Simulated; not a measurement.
**ErB: a trial structure relaxed**

Where does this trial cell of ErB go when cell and atoms are let free?

Method: DFT PBE, scalar-relativistic, plane waves, PAW; 4f electrons in the core of a trivalent norm-conserving potential.

## Step 1: The system as given

Symmetry: Pm-3m, No. 221, cubic system. The conventional cell has a = 3.395 Å, b = 3.395 Å, c = 3.395 Å, α = 90.00°, β = 90.00°, γ = 90.00°. Around Er (site symmetry m-3m) lie 8 B at 2.94 Å. Around B (site symmetry m-3m) lie 8 Er at 2.94 Å.

Structure file:

```cif
data_structure
_symmetry_space_group_name_H-M 'P 1'
_symmetry_Int_Tables_number 1
_cell_length_a 3.3950
_cell_length_b 3.3950
_cell_length_c 3.3950
_cell_angle_alpha 90.000
_cell_angle_beta 90.000
_cell_angle_gamma 90.000
_cell_volume 39.13
loop_
_atom_site_label
_atom_site_type_symbol
_atom_site_fract_x
_atom_site_fract_y
_atom_site_fract_z
_atom_site_occupancy
Er1 Er 0.00000 0.00000 0.00000 1
B1 B 0.50000 0.50000 0.50000 1
```

The cell is invented: random cell by space group and Wyckoff sites (Pm-3m, No. 221). The dimensions are guesses.

## Step 2: A first look at the guess

File input.yaml:

```yaml
crystal:
  lattice:
    - [3.39497392, 0.0, 0.0]
    - [0.0, 3.39497392, 0.0]
    - [0.0, 0.0, 3.39497392]
  atoms:
    - { symbol: Er, position: [0.0, 0.0, 0.0] }
    - { symbol: B, position: [0.5, 0.5, 0.5] }
basis:
  ecutwfc: 770
kpoints:
  mp_grid: { grid: [6, 6, 6] }
hamiltonian:
  xc: pbe
  pseudopotentials:
    kind: paw
    paw: { Er: "pseudopotentials/pbe/nc/lanthanide_3plus/Er.nc.paw" }
scf:
  occupations: { method: gaussian, width: 0.1 }
  lower_state_search: "off"
output:
  forces: true
  stress: true
  eigenvalues: true
```

Command:

```console
$ dft run input.yaml --threads 1 --pin off --max-ram 2560MiB --backend cpu --events-out ev --progress --plain --runs-dir out
```

The program printed, shortened:

```text
[...]
SCF converged after 8 iterations
Free energy (F): -1383.504115 eV
[...]
E sigma→0 (E₀):  -1383.499745 eV
Entropy (-TS):   -0.008739 eV (-4.370 meV/atom)
Fermi energy:    9.335000 eV
[...]
--- Forces (eV/Å), atoms counted from 1 ---
  atom   1  Er    -0.00000000     0.00000000    -0.00000000
  atom   2  B      0.00000000    -0.00000000     0.00000000
[...]
--- Stress (GPa, compression-positive) ---
      -13.522879       0.000000       0.000000
        0.000000     -13.522879       0.000000
        0.000000       0.000000     -13.522879
  P = ⅓ Tr σ = -13.5229 GPa (-135.229 kbar)
--- Band table (eV; the first three rows and the last of 20) ---
  k-point 0: bands = ["-41.4740", "-15.0804", "-15.0804", "-15.0804", "1.1506", "9.3196", "9.3196", "11.5532", "11.5532", "11.5532", "14.8136"]
[...]
```

Run time: 1.1 s. Hardware: 1 thread of Arm Neoverse V2, shared host; peak memory 0.28 GiB.

Read-out: pressure -13.5 GPa, largest force 0.00 eV/Å, gap on this mesh none (metal). A cheap, loose relaxation comes first.

## Step 3: Coarse relaxation

input.yaml: that of step 2 with these lines changed.

```diff
@@ -24 +24,6 @@
   eigenvalues: true
+relax:
+  adjacent_minimum: "off"
+  f_tol: 0.04
+  max_steps: 70
+  cell: { stress_tol: 0.4 }
```

Command:

```console
$ dft run input.yaml --threads 1 --pin off --max-ram 2560MiB --backend cpu --events-out ev --progress --plain --runs-dir out
```

The program printed:

```text
Warning: RAYON_NUM_THREADS=1 ignored (pool sized by the plan → 1); use --threads N
Er: read from a norm-conserving record beside PAW files; such a site has no one-centre terms, and under a hybrid no exact exchange with its core (scaled_semilocal), whatever hamiltonian.pseudopotentials.frozen_core_exchange says
Engine: dft, aarch64-unknown-linux-gnu
Pseudopotentials: kind: paw
Pseudopotential: Er, nc, valence charge 11, recommended cutoff 761.918815 eV (normal), <dir>
Pseudopotential: B, paw, valence charge 3, recommended cutoff 420 eV (normal), B.paw
Functional definition: PBE
  parameter kappa = 0.804
  parameter beta = 0.06672455060314922
  exchange = pbe_x(kappa = kappa, mu = beta*pi^2/3)
  correlation = pbe_c(beta = beta)
Crystal: 2 atoms, lattice volume = 39.130 Å³
Basis set: ecut = 770 eV, 1935 PW (Γ), exchange–correlation on 64×64×64 points (8 copies of the dense FFT grid, shifted against one another)
Bands: 11, of which v1, the nominal top of the filled ones, is band 7 counted from 1 (6 counted from 0)
Symmetry: 48 space group operations
Space group: Pm-3m (ITA 221), of the structure as read, at distance tolerance 3.4e-5 Å
k-points: 20 of 216
Non-local potential: Er, projectors of the file, l = 0: 2, l = 1: 2, l = 2: 2, l = 3: 1
Non-local potential: B, projectors of the file, l = 0: 2, l = 1: 2, l = 2: 1
PAW form: soft (Blöchl's): semilocal exchange-correlation on the pseudo side does not see the compensation charge
PAW one-centre angular grid: B, 110 points (default); XC on 64 Gauss nodes
Initial density: superposition of atomic densities (chi_scale 0.1, normalization cell, long waves kept (reshape's long-wave potential 0.00 eV rms))
Initial wavefunctions: pseudopotential atomic-orbital guess
Functional: x = pbe(κ = 0.804, μ = 0.2195149727645171), c = pbe(β = 0.06672455060314922)
SCF iter   1: F=—  HF=-1383.642216 eV  |F-HF|=—  |Δ(HF+E_count)|=         —  Δρ=2.53e-2  dr2=5.71e-1  ethr=3.10e-3  ⟨swp⟩=5.0  Hψ=1160  notcnv=0
preconditioner: auto → none  [insulator: Δε(μ)=0.142 eV  Ē_g=6.157 eV  σ=0.100 eV  W_gap=0.66  n_scr=6 (ndim 8)  ℏωp=14.5 eV  f_vac=0.000  D(μ)=1.50/eV (n_scr^D=18)  ε∞_Penn≈6.6]
SCF iter   2: F=—  HF=-1383.533094 eV  |F-HF|=—  |Δ(HF+E_count)|=   1.09e-1  Δρ=1.68e-2  dr2=1.58e-1  ethr=3.10e-3  ⟨swp⟩=3.0  Hψ=532  notcnv=0  defer=3
SCF iter   3: F=—  HF=-1383.503771 eV  |F-HF|=—  |Δ(HF+E_count)|=   2.93e-2  Δρ=6.58e-3  dr2=1.73e-2  ethr=1.13e-3  ⟨swp⟩=2.3  Hψ=359  notcnv=0  defer=3
SCF iter   4: F=—  HF=-1383.504279 eV  |F-HF|=—  |Δ(HF+E_count)|=   5.08e-4  Δρ=1.30e-3  dr2=9.19e-4  ethr=1.24e-4  ⟨swp⟩=1.9  Hψ=273  notcnv=0  defer=3
SCF iter   5: F=—  HF=-1383.504146 eV  |F-HF|=—  |Δ(HF+E_count)|=   1.33e-4  Δρ=4.65e-4  dr2=1.40e-4  ethr=6.57e-6  ⟨swp⟩=1.8  Hψ=245  notcnv=0  defer=3
SCF iter   6: F=—  HF=-1383.504115 eV  |F-HF|=—  |Δ(HF+E_count)|=   3.16e-5  Δρ=7.79e-5  dr2=4.57e-6  ethr=9.99e-7  ⟨swp⟩=2.0  Hψ=272  notcnv=0  defer=3
SCF iter   7: F=—  HF=-1383.504115 eV  |F-HF|=—  |Δ(HF+E_count)|=   1.82e-7  Δρ=1.25e-5  dr2=1.26e-7  ethr=3.26e-8  ⟨swp⟩=2.2  Hψ=304  notcnv=0  defer=3
SCF iter   8: F=-1383.504115 eV  HF=-1383.504115 eV  |F-HF|=1.55e-10  |Δ(HF+E_count)|=   2.67e-8  Δρ=1.98e-6  dr2=4.64e-10  ethr=7.14e-10  ⟨swp⟩=6.0  Hψ=945  notcnv=0
SCF 1 converged in 8 iterations: F = -1383.504115 eV  dr2 = 4.64e-10
relax step   1: F+E_penalty+E_count = -1383.50411472 eV  Δ(F+E_penalty+E_count) = +0.000e0 eV  max|allowed force component| = 4.684e-31 eV/Å  Δτ_max = 0.0000 Å  P = -13.523 GPa  Ω = 39.130 Å³  (8 SCF iters, dr2 threshold 1.00e-7 eV, accepted)
Crystal: 2 atoms, lattice volume = 33.558 Å³
Basis set: ecut = 770 eV, 1647 PW (Γ), exchange–correlation on 64×64×64 points (8 copies of the dense FFT grid, shifted against one another)
Initial density: handed on by an earlier stage of this run
Initial wavefunctions: those handed on with the density
iter 1 solved again at ethr=2.51e-5 eV; its pass at ethr=3.10e-3 eV (dr2=3.52e-3 eV) is discarded
SCF iter   1: F=—  HF=-1383.843076 eV  |F-HF|=—  |Δ(HF+E_count)|=         —  Δρ=3.90e-3  dr2=3.61e-3  ethr=2.51e-5  ⟨swp⟩=1.8  Hψ=1844  notcnv=0
preconditioner: auto → none  [metal: Δε(μ)=0.096 eV  Ē_g=6.533 eV  σ=0.100 eV  W_gap=0.44  n_scr=6 (ndim 8)  ℏωp=15.7 eV  f_vac=0.000  D(μ)=1.86/eV (n_scr^D=18)]
SCF iter   2: F=—  HF=-1383.842997 eV  |F-HF|=—  |Δ(HF+E_count)|=   7.90e-5  Δρ=1.86e-3  dr2=8.60e-4  ethr=2.51e-5  ⟨swp⟩=2.0  Hψ=276  notcnv=0
SCF iter   3: F=—  HF=-1383.843015 eV  |F-HF|=—  |Δ(HF+E_count)|=   1.80e-5  Δρ=1.07e-3  dr2=3.33e-4  ethr=6.14e-6  ⟨swp⟩=2.0  Hψ=282  notcnv=0
SCF iter   4: F=—  HF=-1383.843016 eV  |F-HF|=—  |Δ(HF+E_count)|=   1.58e-6  Δρ=1.22e-4  dr2=2.78e-6  ethr=2.38e-6  ⟨swp⟩=2.0  Hψ=272  notcnv=0
SCF iter   5: F=—  HF=-1383.843018 eV  |F-HF|=—  |Δ(HF+E_count)|=   1.16e-6  Δρ=1.19e-5  dr2=4.50e-8  ethr=1.43e-9  ⟨swp⟩=4.2  Hψ=1098  notcnv=0
SCF iter   6: F=-1383.843018 eV  HF=-1383.843018 eV  |F-HF|=1.37e-10  |Δ(HF+E_count)|=   6.39e-9  Δρ=1.31e-6  dr2=2.82e-10  ethr=3.21e-10  ⟨swp⟩=2.6  Hψ=788  notcnv=0
SCF 2 converged in 6 iterations: F = -1383.843018 eV  dr2 = 2.82e-10
relax step   2: F+E_penalty+E_count = -1383.84301763 eV  Δ(F+E_penalty+E_count) = -3.389e-1 eV  max|allowed force component| = 2.465e-31 eV/Å  Δτ_max = 0.0000 Å  P = -4.800 GPa  Ω = 33.558 Å³  energy of the carried Pulay correction = +1.660e-4 eV  (6 SCF iters, dr2 threshold 2.00e-7 eV, accepted)
Crystal: 2 atoms, lattice volume = 31.125 Å³
Basis set: ecut = 770 eV, 1503 PW (Γ), exchange–correlation on 64×64×64 points (8 copies of the dense FFT grid, shifted against one another)
iter 1 solved again at ethr=7.19e-6 eV; its pass at ethr=3.10e-3 eV (dr2=1.01e-3 eV) is discarded
SCF iter   1: F=—  HF=-1383.866603 eV  |F-HF|=—  |Δ(HF+E_count)|=         —  Δρ=2.11e-3  dr2=1.11e-3  ethr=7.19e-6  ⟨swp⟩=2.5  Hψ=1872  notcnv=0
preconditioner: auto → none  [metal: Δε(μ)=0.082 eV  Ē_g=6.897 eV  σ=0.100 eV  W_gap=0.43  n_scr=6 (ndim 8)  ℏωp=16.3 eV  f_vac=0.000  D(μ)=1.17/eV (n_scr^D=6)]
SCF iter   2: F=—  HF=-1383.866480 eV  |F-HF|=—  |Δ(HF+E_count)|=   1.24e-4  Δρ=8.77e-4  dr2=1.63e-4  ethr=7.19e-6  ⟨swp⟩=2.0  Hψ=281  notcnv=0
SCF iter   3: F=—  HF=-1383.866477 eV  |F-HF|=—  |Δ(HF+E_count)|=   2.58e-6  Δρ=4.85e-4  dr2=3.24e-5  ethr=1.17e-6  ⟨swp⟩=2.0  Hψ=281  notcnv=0
SCF iter   4: F=—  HF=-1383.866487 eV  |F-HF|=—  |Δ(HF+E_count)|=   9.69e-6  Δρ=8.69e-5  dr2=1.08e-6  ethr=2.32e-7  ⟨swp⟩=2.5  Hψ=335  notcnv=0
SCF iter   5: F=-1383.866487 eV  HF=-1383.866487 eV  |F-HF|=8.87e-9  |Δ(HF+E_count)|=   6.16e-7  Δρ=1.04e-5  dr2=1.69e-8  ethr=1.43e-9  ⟨swp⟩=5.9  Hψ=1120  notcnv=0
SCF 3 converged in 5 iterations: F = -1383.866487 eV  dr2 = 1.69e-8
relax step   3: F+E_penalty+E_count = -1383.86648736 eV  Δ(F+E_penalty+E_count) = -2.347e-2 eV  max|allowed force component| = 1.479e-31 eV/Å  Δτ_max = 0.0000 Å  P = +2.208 GPa  Ω = 31.125 Å³  energy of the carried Pulay correction = +2.468e-4 eV  (5 SCF iters, dr2 threshold 2.00e-7 eV, accepted)
Crystal: 2 atoms, lattice volume = 31.853 Å³
Basis set: ecut = 770 eV, 1551 PW (Γ), exchange–correlation on 64×64×64 points (8 copies of the dense FFT grid, shifted against one another)
iter 1 solved again at ethr=1.15e-6 eV; its pass at ethr=3.10e-3 eV (dr2=1.61e-4 eV) is discarded
SCF iter   1: F=—  HF=-1383.870934 eV  |F-HF|=—  |Δ(HF+E_count)|=         —  Δρ=7.66e-4  dr2=2.20e-4  ethr=1.15e-6  ⟨swp⟩=2.1  Hψ=1746  notcnv=0
preconditioner: auto → none  [metal: Δε(μ)=0.055 eV  Ē_g=6.779 eV  σ=0.100 eV  W_gap=0.29  n_scr=6 (ndim 8)  ℏωp=16.1 eV  f_vac=0.000  D(μ)=1.34/eV (n_scr^D=6)]
SCF iter   2: F=—  HF=-1383.870900 eV  |F-HF|=—  |Δ(HF+E_count)|=   3.39e-5  Δρ=3.17e-4  dr2=3.87e-5  ethr=1.15e-6  ⟨swp⟩=2.0  Hψ=282  notcnv=0
SCF iter   3: F=—  HF=-1383.870893 eV  |F-HF|=—  |Δ(HF+E_count)|=   6.63e-6  Δρ=1.71e-4  dr2=4.03e-6  ethr=2.76e-7  ⟨swp⟩=2.0  Hψ=278  notcnv=0
SCF iter   4: F=-1383.870895 eV  HF=-1383.870895 eV  |F-HF|=6.23e-8  |Δ(HF+E_count)|=   1.64e-6  Δρ=2.48e-5  dr2=8.29e-8  ethr=1.43e-9  ⟨swp⟩=3.9  Hψ=1100  notcnv=0
SCF 4 converged in 4 iterations: F = -1383.870895 eV  dr2 = 8.29e-8
relax step   4: F+E_penalty+E_count = -1383.87089519 eV  Δ(F+E_penalty+E_count) = -4.408e-3 eV  max|allowed force component| = 4.602e-31 eV/Å  Δτ_max = 0.0000 Å  P = -0.205 GPa  Ω = 31.853 Å³  energy of the carried Pulay correction = +2.221e-4 eV  (4 SCF iters, dr2 threshold 2.00e-7 eV, accepted)
Basis set: ecut = 770 eV, 1551 PW (Γ), exchange–correlation on 60×60×60 points (8 copies of the dense FFT grid, shifted against one another)
Initial wavefunctions: pseudopotential atomic-orbital guess (no wavefunctions were taken with the density)
iter 1 solved again at ethr=5.03e-8 eV; its pass at ethr=3.10e-3 eV (dr2=7.04e-6 eV) is discarded
SCF iter   1: F=—  HF=-1383.870784 eV  |F-HF|=—  |Δ(HF+E_count)|=         —  Δρ=2.96e-5  dr2=8.46e-8  ethr=5.03e-8  ⟨swp⟩=3.0  Hψ=1898  notcnv=0
preconditioner: auto → none  [metal: Δε(μ)=0.052 eV  Ē_g=6.783 eV  σ=0.100 eV  W_gap=0.28  n_scr=6 (ndim 8)  ℏωp=16.1 eV  f_vac=0.000  D(μ)=1.37/eV (n_scr^D=6)]
SCF iter   2: F=—  HF=-1383.870784 eV  |F-HF|=—  |Δ(HF+E_count)|=   2.77e-7  Δρ=1.53e-5  dr2=2.28e-8  ethr=6.04e-10  ⟨swp⟩=2.2  Hψ=273  notcnv=0
SCF iter   3: F=-1383.870784 eV  HF=-1383.870784 eV  |F-HF|=2.29e-10  |Δ(HF+E_count)|=   5.07e-8  Δρ=8.26e-7  dr2=3.58e-10  ethr=9.14e-12  ⟨swp⟩=4.2  Hψ=1142  notcnv=0
SCF 5 converged in 3 iterations: F = -1383.870784 eV  dr2 = 3.58e-10
relax step   5: F+E_penalty+E_count = -1383.87078437 eV  Δ(F+E_penalty+E_count) = +1.108e-4 eV  max|allowed force component| = 1.052e-30 eV/Å  Δτ_max = 0.0000 Å  P = -0.206 GPa  Ω = 31.853 Å³  stress off target by 2.06e-1 GPa  SCF on the basis re-selected at this cell (its energy is not comparable with the rows above)  (3 SCF iters)
basis re-selected at this cell: Δ(F+E_penalty+E_count) = +1.108e-4 eV, ΔP = -0.001 GPa vs the last step (what re-selecting the basis moved, of the pressure what is left beyond the Pulay correction that the steps carried, after the strain that the cell walked since its last selection, with what the two solves' SCF thresholds leave and, on support functions, any second-order correction that the steps lacked; it is no measure of the basis error at this ecutwfc). The dense FFT grid was sized anew with the basis: this SCF ran on 30×30×30 points, the steps before it on 32×32×32, so part of this shift can come from that change (see relax.cell in the input reference). This SCF's stress stands 2.06e-1 GPa from its target on what of the cell is left free (relax.cell.stress_tol is 4.00e-1 GPa) and its largest allowed force component is 1.05e-30 eV/Å (relax.f_tol is 4.00e-2 eV/Å): within both
SCF converged after 3 iterations
Free energy (F): -1383.870784 eV
Harris-Foulkes:  -1383.870784 eV  (|F-HF|=2.29e-10)
Internal energy: -1383.863940 eV  (E = F + TS)
E sigma→0 (E₀):  -1383.867362 eV
Entropy (-TS):   -0.006844 eV (-3.422 meV/atom)
Fermi energy:    11.945497 eV
--- Per-component energies (eV) ---
  E_band       = -96.596190
  E_kinetic    = 348.993397
  E_local      = -511.173437  (includes V_loc(G=0)·N_el)
  E_nonlocal   = 6.722530
  E_hartree    = 153.419260
  E_xc         = -345.444276
  E_vxc        = -245.471018  (∫ρ·V_xc dr)
  E_paw        = -78.407103  (= ΣΔE_a)
  E_vpaw       = -2.506032  (= ΣTr[D̂ρ^β])
  E_aug_tail   = -0.000000  (compensation charges beyond the density's cutoff)
  E_ewald      = -957.974311
  E_smearing   = -0.006844  (= −TS)
  E_closure    = -0.000000  (closes the sum)
  Σ components = -1383.870784   (vs F -1383.870784, Δ=0.00e0)
--- Forces (eV/Å), atoms counted from 1 ---
  atom   1  Er     0.00000000    -0.00000000    -0.00000000
  atom   2  B      0.00000000     0.00000000     0.00000000
  max |Σ_I F_I| component: 2.37e-30 eV/Å
--- Stress (GPa, compression-positive) ---
       -0.205789      -0.000000       0.000000
       -0.000000      -0.205789      -0.000000
        0.000000      -0.000000      -0.205789
  P = ⅓ Tr σ = -0.2058 GPa (-2.058 kbar)
--- Band table (eV; the first three rows and the last of 20) ---
  k-point 0: bands = ["-38.1620", "-11.7106", "-11.7106", "-11.7106", "2.9048", "11.6068", "11.6068", "14.5091", "14.5091", "14.5091", "18.6094"]
  k-point 1: bands = ["-38.1483", "-11.9472", "-11.6886", "-11.6886", "3.4260", "11.0526", "11.8452", "13.8915", "13.8915", "14.8214", "18.7370"]
  k-point 2: bands = ["-38.1208", "-12.3897", "-11.6443", "-11.6443", "4.7732", "9.0735", "12.4057", "12.9260", "12.9260", "17.2156", "19.0103"]
  k-point 19: bands = ["-38.0021", "-12.3109", "-12.3109", "-12.3109", "8.4418", "8.4418", "8.4418", "8.8138", "19.9789", "19.9789", "19.9789"]
--- Relaxed structure (4 steps of the walk, 4 accepted, 1 SCFs on fresh bases) ---
  F+E_penalty+E_count = -1383.87078437 eV   max|allowed force component| = 1.052e-30 eV/Å   (the final SCF, on the basis selected at the relaxed cell)
  cell:  # Å, volume = 31.8530 Å³
    - [3.1699343237717676, 1.9098805281840088e-33, -2.0543252740130515e-33]
    - [2.551857176313087e-33, 3.1699343237717676, -3.851859888774472e-34]
    - [-1.2839532962581573e-33, -3.851859888774472e-34, 3.1699343237717676]
  atoms:
    - { symbol: Er, position: [-3.545553643727886e-36, 5.613793269238027e-36, -5.9092560728813215e-37] }
    - { symbol: B, position: [0.49999999999999994, 0.49999999999999994, 0.49999999999999994] }
```

Run time: 5.6 s. Hardware: 1 thread of Arm Neoverse V2, shared host; peak memory 0.29 GiB.

Step by step:

```
step  E - E(step 1) (eV/cell)  largest force component (eV/Å)  pressure (GPa)  volume (Å³)
   1                   0.0000                          0.0000          -13.52        39.13
   2                  -0.3389                          0.0000           -4.80        33.56
   3                  -0.3624                          0.0000            2.21        31.13
   4                  -0.3668                          0.0000           -0.20        31.85
   5                  -0.3667                          0.0000           -0.21        31.85
```

Step 1 is the start. Step 5 repeats the geometry before it on a plane-wave basis chosen anew for that cell, so its energy need not be comparable with the rows above.

|  | before | after | change |
| --- | --- | --- | --- |
| a (Å) | 3.395 | 3.170 | -6.6 % |
| b (Å) | 3.395 | 3.170 | -6.6 % |
| c (Å) | 3.395 | 3.170 | -6.6 % |
| volume (Å³/atom) | 19.56 | 15.93 | -18.6 % |
| shortest distance (Å) | 2.940 | 2.745 | -6.6 % |
| space group (0.01 Å) | Pm-3m | Pm-3m | same |

The run keeps the 48 symmetry operations of the start, so it could not have lowered the symmetry.

[end of part 1 of 2]
